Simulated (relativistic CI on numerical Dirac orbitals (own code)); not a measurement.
# Np⁷³⁺: how the levels respond to the fine-structure constant

Aim: the factor q = dE/dx of each excitation energy, x = (α/α0)² − 1, by finite differences, for the lowest 30 levels.

Method: Dirac-Coulomb-Breit CI, KLI orbitals optimised for each configuration, derivatives by finite differences. Code: relativistic CI on numerical Dirac orbitals (own code) version 2.

**1. The atom as given**

| Property | Result |
| --- | --- |
| ion | Np⁷³⁺ (Np LXXIV) |
| nuclear charge | 93 |
| electrons | 20 |
| isotope | A = 237 |
| first configuration | [Ar] 3d2 |

Outer shells as boxes (Hund's rule):

[Ar] 3d2
```
[Ar] core
3d [↑ ][↑ ][  ][  ][  ]
```

**2. The run**

Input settings:

```ini
atom Np  Z=93  charge=73  electrons=20
nucleus A=237  rms_radius_fm=5.7436
hamiltonian dirac-coulomb  breit=on  qed=off  c_scale=1
orbitals kli  potential=per-configuration
slater_scale 1
correlation none
mixing on
configurations
  [Ar] 3d2
  [Ne] 3s2 3p5 3d3
  [Ne] 3s2 3p4 3d4
  [Ne] 3s 3p6 3d3
  [Ne] 3s 3p5 3d4
  [Ar] 3d 4s
  [Ar] 3d 4p
  [Ar] 4s2
end
derivatives alpha2 +-0.01
```

Main fields of the result record, rounded:

```text
status: converged
levels [i, E_cm, J2, conf, term, w_term]:
  - [0, 0, 4, "3s2 3p6 3d2", "3F", 0.6973]
  - [1, 266968.82, 0, "3s2 3p6 3d2", "3P", 0.6431]
  - [2, 1735448.7, 6, "3s2 3p6 3d2", "3F", 0.996]
  - [3, 1847733.4, 4, "3s2 3p6 3d2", "3P", 0.4977]
  - [4, 1885472, 8, "3s2 3p6 3d2", "1G", 0.7548]
  - [5, 1909653.4, 2, "3s2 3p6 3d2", "3P", 0.9956]
  - [6, 3055695.6, 4, "3s2 3p5 3d3", "3D*", 0.2812]
  - [7, 3130504, 2, "3s2 3p5 3d3", "3P*", 0.2385]
  - [8, 3158200.8, 0, "3s2 3p5 3d3", "3P*", 0.5046]
  - [9, 3164316.1, 6, "3s2 3p5 3d3", "3F*", 0.2557]
  - [10, 3555600.2, 8, "3s2 3p6 3d2", "3F", 0.7551]
  - [11, 3653263.5, 4, "3s2 3p6 3d2", "1D", 0.4733]
  - [12, 3910081.8, 0, "3s2 3p6 3d2", "1S", 0.6423]
  - [13, 4682430.4, 6, "3s2 3p5 3d3", "5F*", 0.3812]
  - [14, 4744147.4, 8, "3s2 3p5 3d3", "5G*", 0.332]
  - [15, 4761313.1, 4, "3s2 3p5 3d3", "5S*", 0.2248]
  - [16, 4802487.7, 4, "3s2 3p5 3d3", "5D*", 0.405]
  - [17, 4811224.1, 2, "3s2 3p5 3d3", "5D*", 0.3955]
  - [18, 4822471.1, 12, "3s2 3p5 3d3", "3H*", 0.4177]
  - [19, 4828737.1, 10, "3s2 3p5 3d3", "3G*", 0.3374]
  - [20, 4839012.5, 0, "3s2 3p5 3d3", "5D*", 0.4091]
  - [21, 4839115, 6, "3s2 3p5 3d3", "3G*", 0.4197]
  - [22, 4844848, 8, "3s2 3p5 3d3", "3F*", 0.268]
  - [23, 4913357.5, 8, "3s2 3p5 3d3", "3G*", 0.3724]
  - [24, 4935367.5, 4, "3s2 3p5 3d3", "3D*", 0.3361]
  - [25, 4947415.1, 2, "3s2 3p5 3d3", "3S*", 0.3181]
  - [26, 4954165.7, 6, "3s2 3p5 3d3", "3G*", 0.2664]
  - [27, 4995660.1, 10, "3s2 3p5 3d3", "1H*", 0.3248]
  - [28, 5152109.3, 8, "3s2 3p5 3d3", "3F*", 0.4601]
  - [29, 5193246.6, 4, "3s2 3p5 3d3", "3P*", 0.2825]
sensitivity [i, q_alpha_cm]:
  - [0, 0]
  - [1, 3.551e+04]
  - [2, 1.831e+06]
  - [3, 1.835e+06]
  - [4, 1.823e+06]
  - [5, 1.856e+06]
  - [6, 2.944e+05]
  - [7, 3.237e+05]
  - [8, 3.114e+05]
  - [9, 2.831e+05]
  - [10, 3.659e+06]
  - [11, 3.68e+06]
  - [12, 3.693e+06]
  - [13, 2.107e+06]
  - [14, 2.097e+06]
  - [15, 2.111e+06]
  - [16, 2.131e+06]
  - [17, 2.123e+06]
  - [18, 2.05e+06]
  - [19, 2.076e+06]
  - [20, 2.118e+06]
  - [21, 2.105e+06]
  - [22, 2.091e+06]
  - [23, 2.092e+06]
  - [24, 2.112e+06]
  - [25, 2.121e+06]
  - [26, 2.124e+06]
  - [27, 2.081e+06]
  - [28, 2.123e+06]
  - [29, 2.14e+06]
n_levels_all: 30
configurations [conf, odd, states]:
  - ["3s2 3p6 3d2", 0, 45]
  - ["3s2 3p5 3d3", 1, 720]
  - ["3s2 3p4 3d4", 0, 3150]
  - ["3s 3p6 3d3", 0, 240]
  - ["3s 3p5 3d4", 1, 2520]
  - ["3s2 3p6 3d 4s", 0, 20]
  - ["3s2 3p6 3d 4p", 1, 60]
  - ["3s2 3p6 4s2", 0, 1]
```

Run time: 0.61 s. Hardware: 1 thread, shared host.

The relative sensitivity K = 2q/E of the transition from the lowest level:

```csv
level,energy (eV),q (cm⁻¹),K
3d2 [3d3/2^2] J=0,33.10,35510,0.266
3d2 3F3,215.17,1.831e+06,2.110
3d2 [3d3/2 3d5/2] J=2,229.09,1.835e+06,1.986
3d2 [3d3/2 3d5/2] J=4,233.77,1.823e+06,1.933
3d2 3P1,236.77,1.856e+06,1.944
3p5 3d3 [3p3/2^3 3d3/2^3] J=2°,378.86,294400,0.193
3p5 3d3 [3p3/2^3 3d3/2^3] J=1°,388.13,323700,0.207
3p5 3d3 [3p3/2^3 3d3/2^3] J=0°,391.57,311400,0.197
3p5 3d3 [3p3/2^3 3d3/2^3] J=3°,392.33,283100,0.179
3d2 [3d5/2^2] J=4,440.84,3.659e+06,2.058
3d2 [3d5/2^2] J=2,452.95,3.680e+06,2.014
3d2 [3d5/2^2] J=0,484.79,3.693e+06,1.889
3p5 3d3 [3p3/2^3 3d3/2^2 3d5/2] J=3°,580.55,2.107e+06,0.900
3p5 3d3 [3p3/2^3 3d3/2^2 3d5/2] J=4°,588.20,2.097e+06,0.884
3p5 3d3 [3p3/2^3 3d3/2^2 3d5/2] J=2°,590.33,2.111e+06,0.887
3p5 3d3 [3p3/2^3 3d3/2^2 3d5/2] J=2° (ii),595.43,2.131e+06,0.887
3p5 3d3 [3p3/2^3 3d3/2^2 3d5/2] J=1°,596.52,2.123e+06,0.883
```

**3. What came out**

```
                                         quantity                               value
                                     lowest level                   3d2 [3d3/2^2] J=2
              largest q in size, lowest 30 levels  3.693e+06 cm⁻¹ (3d2 [3d5/2^2] J=0)
largest K in size within the lowest configuration                      2.11 (3d2 3F3)
```

**Reading.** Among these levels the largest q belongs to 3d2 [3d5/2^2] J=0, within the lowest configuration. K = 2q/E, the relative sensitivity of a level, hangs on the computed energy: between configurations that lie close it can be off by a factor of several.
